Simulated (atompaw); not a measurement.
# Ruthenium: generating and testing a PAW (atompaw) potential

Do these settings give a usable potential? It is generated, then checked for scattering, ghosts and hardness.

The numbers are computed with atompaw 4.2.0.5 (PBE, scalar-relativistic, spin-unpolarised reference atom).

## 1. The atom and the settings

The settings as typed:

- element: ruthenium (Ru, Z = 44)
- type: PAW
- frozen core: [Kr]
- valence charge: 8
- reference configuration: 4d7 5s0.5 5p0 (charge +0.5)
- partial waves: 5s (bound): rc 3.00 bohr; 5s channel at 2.5 Ry: rc 2.85 bohr; 5p (bound, empty): rc 3.00 bohr; 5p channel at 0.04 Ry: rc 3.00 bohr; 4d (bound): rc 2.05 bohr; 4d channel at 0.95 Ry: rc 2.05 bohr
- local potential: bessel scheme, radius 2.75 bohr
- core correction: smooth core density matched at 2.65 bohr
- augmentation charge: besselshape compensation charge, radius 2.85 bohr; PAW radius 3.00 bohr; waves and projectors: custom polynom2 7 10 vanderbiltortho

## 2. Generation

The input, Ru.input:

```
Ru 44
GGA-PBE scalarrelativistic loggrid 1500 logderivrange -3 5 201
5 5 4 0 0 0
5 0 0.5
5 1 0
4 2 7
0 0 0
c
c
c
c
v
c
c
c
v
c
v
2
3.00 2.85 2.75 2.65
y
2.5
n
y
0.04
n
y
0.95
n
custom polynom2 7 10 vanderbiltortho besselshape
bessel
3.00
2.85
3.00
3.00
2.05
2.05
PWSCFOUT
UPFDX 0.0125d0 UPFXMIN -7.d0 UPFZMESH 44.d0
END
```

The run is started by

```sh
$ atompaw < Ru.input > Ru.log
```

The output, the file Ru (summary file):

```text
 Completed calculations for Ru (AE)

 Exchange-correlation type: GGA, Perdew-Burke-Ernzerhof

 Radial integration grid is logarithmic 
 r0 =   1.9588811E-04 h =   8.6190767E-03   n =      1500 rmax =   8.0000000E+01

 Scalar relativistic calculation

 AEatom converged in  37 iterations
   nz     =  44.00
   delta  =       4.901437697609E-17

 All Electron Orbital energies:         
  n  l      occupancy      energy
  1  0      2.0000000E+00 -1.6126433E+03
  2  0      2.0000000E+00 -2.3208178E+02
  3  0      2.0000000E+00 -4.1080694E+01
  4  0      2.0000000E+00 -5.8727795E+00
  5  0      5.0000000E-01 -5.3338593E-01
  2  1      6.0000000E+00 -2.0787809E+02
  3  1      6.0000000E+00 -3.3126540E+01
  4  1      6.0000000E+00 -3.6724765E+00
  5  1      0.0000000E+00 -2.4812762E-01
  3  2      1.0000000E+01 -2.0329572E+01
  4  2      7.0000000E+00 -6.4090470E-01

 Total energy
   Total                    :    -9061.29482576591727

 ---
 Completed calculations for Ru (SC)

 Exchange-correlation type: GGA, Perdew-Burke-Ernzerhof

 Radial integration grid is logarithmic 
 r0 =   1.9588811E-04 h =   8.6190767E-03   n =      1500 rmax =   8.0000000E+01

 Scalar relativistic calculation

 SCatom converged in   1 iterations
   nz     =  44.00
   delta  =       3.684993683689E-18

 Valence Electron Orbital energies:         
  n  l      occupancy      energy
   5  0      5.0000000E-01 -5.3338593E-01
   5  1      0.0000000E+00 -2.4812761E-01
   4  2      7.0000000E+00 -6.4090470E-01

 Total energy
   Total                    :    -9061.29482576632472
   Valence                  :     -288.92834871770890

 PAW parameters: 
       lmax =            2
         rc =    3.0244073570645660     
        irc =         1120
   rc_shape =    2.8719672825115250     
    rc_vloc =    2.7508195126961756     
    rc_core =    2.6575909832727644     
   Vloc: truncated form - Vps(r)=A.sin(qr)/r for r<rc
   Projector type: improved polynomial pseudization + Vanderbilt ortho.
   Bessel compensation charge shape zeroed at   2.8720E+00

 Number of basis functions     6
 No.   n  nodes  l      Energy         Cp coeff         Occ
  1    5    4    0   -0.5333859E+00  0.6587240E+01  0.5000000E+00
  2  999    5    0    0.2500000E+01  0.1083040E+01  0.0000000E+00
  3    5    3    1   -0.2481276E+00  0.2010021E+04  0.0000000E+00
  4  999    4    1    0.4000000E-01  0.3444578E+03  0.0000000E+00
  5    4    1    2   -0.6409047E+00 -0.5626399E+01  0.7000000E+01
  6  999    2    2    0.9500000E+00 -0.1180221E+02  0.0000000E+00

 Eigenvalues of overlap operator (in the basis of projectors):
    1        9.65346336E-01
    2        9.96924649E-01
    3        2.15559311E+00
    4        1.50935846E+01
    5        2.06758109E+01
    6        8.41759237E+03

 Orbital leakage outside PAW augmentation regions
   orb  is_core?  %out_of_sphere
   1 0    T           0.00
   2 0    T           0.00
   3 0    T           0.00
   4 0    T           0.01
   5 0    F          50.61
   2 1    T           0.00
   3 1    T           0.00
   4 1    T           0.10
   5 1    F          78.82
   3 2    T           0.00
   4 2    F           6.65

 Summary of PAW energies
   Total valence energy     :   -288.92835199625938
   Smooth energy            :     20.79769287417585
   One center               :   -309.72604487043526
   Smooth kinetic           :     16.97920947256768
   Vloc energy              :      4.52568237730496
   Smooth exch-corr         :     -4.28700745841991
   One-center xc            :   -262.31459657704727
```

Wall time 8.7 s (1 thread of Intel Xeon Platinum 8259CL at 2.50GHz, shared host).

All-electron and pseudo partial waves u(r) = r·R(r), from the program's wave files:

```csv
r (bohr),5s AE,5s PS,4d AE,4d PS
0.115,-0.1074,0.0277,-0.2018,0.0014
0.231,0.1290,0.0558,-0.3908,0.0108
0.346,0.1593,0.0840,-0.2950,0.0348
0.462,0.0071,0.1128,-0.0500,0.0780
0.577,-0.1581,0.1420,0.2140,0.1405
0.692,-0.2597,0.1719,0.4394,0.2202
0.808,-0.2855,0.2028,0.6094,0.3122
0.923,-0.2494,0.2342,0.7213,0.4071
1.038,-0.1730,0.2663,0.7853,0.4975
1.154,-0.0740,0.2995,0.8128,0.5764
1.269,0.0314,0.3330,0.8135,0.6367
1.385,0.1357,0.3671,0.7962,0.6769
1.500,0.2315,0.4010,0.7675,0.6958
1.615,0.3170,0.4345,0.7318,0.6954
1.731,0.3915,0.4675,0.6919,0.6780
1.846,0.4535,0.4989,0.6509,0.6478
1.962,0.5046,0.5284,0.6094,0.6092
2.077,0.5449,0.5549,0.5690,0.5690
2.192,0.5757,0.5779,0.5300,0.5300
2.308,0.5983,0.5969,0.4925,0.4925
2.423,0.6133,0.6109,0.4572,0.4572
2.538,0.6218,0.6199,0.4240,0.4240
2.654,0.6248,0.6238,0.3925,0.3925
2.769,0.6229,0.6226,0.3634,0.3634
2.885,0.6170,0.6170,0.3359,0.3359
3.000,0.6078,0.6078,0.3106,0.3106
```

## 3. Logarithmic derivatives

Taken from the files of the generation run. The phase is arctan(r·u′/u) with u = r·R, unwrapped, with energies in Ry. A pole is an energy at which the radial function vanishes at the test radius. The pseudo phase is shifted by a multiple of π to meet the all-electron one at the reference energy. Levels narrower than the energy grid can be missing from the poles. The last column is the largest difference on the grid between −1 and +1 Ry.

| channel | radius (bohr) | reference (Ry) | poles AE | poles PS | window around the reference with phases within 0.05 rad (Ry) | largest difference near zero (rad) |
| --- | --- | --- | --- | --- | --- | --- |
| s | 3.02 | -0.53 | 0.83 | 0.83, 4.93 | below 3.4 | 0.001 |
| p | 3.02 | -0.25 | 1.80 | 1.76 | below 2.9 | 0.001 |
| d | 3.02 | -0.64 | -0.47, 3.66 | -0.47, 3.79 | the whole range | 0.001 |

Phases (rad) along the scan:

```
E (Ry)    d AE    d PS    s AE    s PS
 -3.00   1.373   1.373   1.339   1.339
 -2.52   1.352   1.352   1.306   1.305
 -2.04   1.322   1.322   1.252   1.251
 -1.56   1.270   1.270   1.151   1.150
 -1.08   1.121   1.122   0.886   0.886
 -0.60  -1.305  -1.305  -0.225  -0.225
 -0.12  -1.774  -1.774  -1.223  -1.223
  0.36  -1.935  -1.935  -1.466  -1.467
  0.84  -2.216  -2.216  -1.572  -1.573
  1.32  -3.131  -3.128  -1.642  -1.643
  1.80  -4.164  -4.158  -1.706  -1.706
  2.28  -4.471  -4.465  -1.783  -1.783
  2.76  -4.596  -4.589  -1.908  -1.909
  3.24  -4.667  -4.658  -2.213  -2.229
  3.72  -4.718  -4.706  -3.281  -3.463
  4.20  -4.762  -4.745  -4.192  -4.333
  4.68  -4.806  -4.780  -4.445  -4.594
```

## 4. Cutoff and ghost test in a Bessel basis

This step uses the generator's waves and projectors in a separate script. Basis: spherical Bessel functions vanishing at 20 bohr, q² up to the cutoff; potential fixed at the reference.

All-electron valence levels (Ry): 5s -0.5334, 5p -0.2481, 4d -0.6409. The lowest levels of each channel (Ry) by cutoff; the last column sums, over occupied levels, occupation times the distance from the level at 400 Ry. A positive value at high cutoff is not a bound level.

| cutoff (Ry) | s #1 | p #1 | d #1 | f #1 | Σ f·Δε (mRy) |
| --- | --- | --- | --- | --- | --- |
| 8 | -0.5329 | -0.2479 | -0.2853 | 0.0321 | 2489.2 |
| 12 | -0.5333 | -0.2480 | -0.5493 | 0.0321 | 641.2 |
| 18 | -0.5333 | -0.2481 | -0.6361 | 0.0321 | 33.8 |
| 21 | -0.5334 | -0.2481 | -0.6401 | 0.0321 | 6.0 |
| 30 | -0.5334 | -0.2481 | -0.6408 | 0.0321 | 0.8 |
| 40 | -0.5334 | -0.2481 | -0.6408 | 0.0321 | 0.6 |
| 400 | -0.5334 | -0.2481 | -0.6409 | 0.0321 | 0.0 |

The sum stays within 10 mRy from 21 Ry and within 1 mRy from 30 Ry. The sum leaves out empty levels, which can need more. Ghost test: no level below the all-electron spectrum of its channel (s, p, d, f tested).

## 5. Results

```
                                                quantity                     value
               cutoffs for 10 and 1 mRy, occupied levels           21 Ry and 30 Ry
                                            bound ghosts                none found
largest phase difference near zero energy, channels read                 0.001 rad
         lowest eigenvalue of the overlap (Bessel basis)                 0.773 (s)
        share of valence orbitals outside the PAW sphere  5s 51 %, 5p 79 %, 4d 7 %
                                                UPF file                   written
```

In words: The potential is soft on the atom at that tolerance: the looser tolerance needs 21 Ry. The slowest occupied level is 4d: taken alone it needs 21 Ry to come within 1 mRy, against 6 Ry or less for 5s. The Bessel-basis test finds no level below the valence levels. Near zero energy the phases of the channels with partial waves agree within 0.001 rad. All of this concerns the isolated atom, not yet a solid.
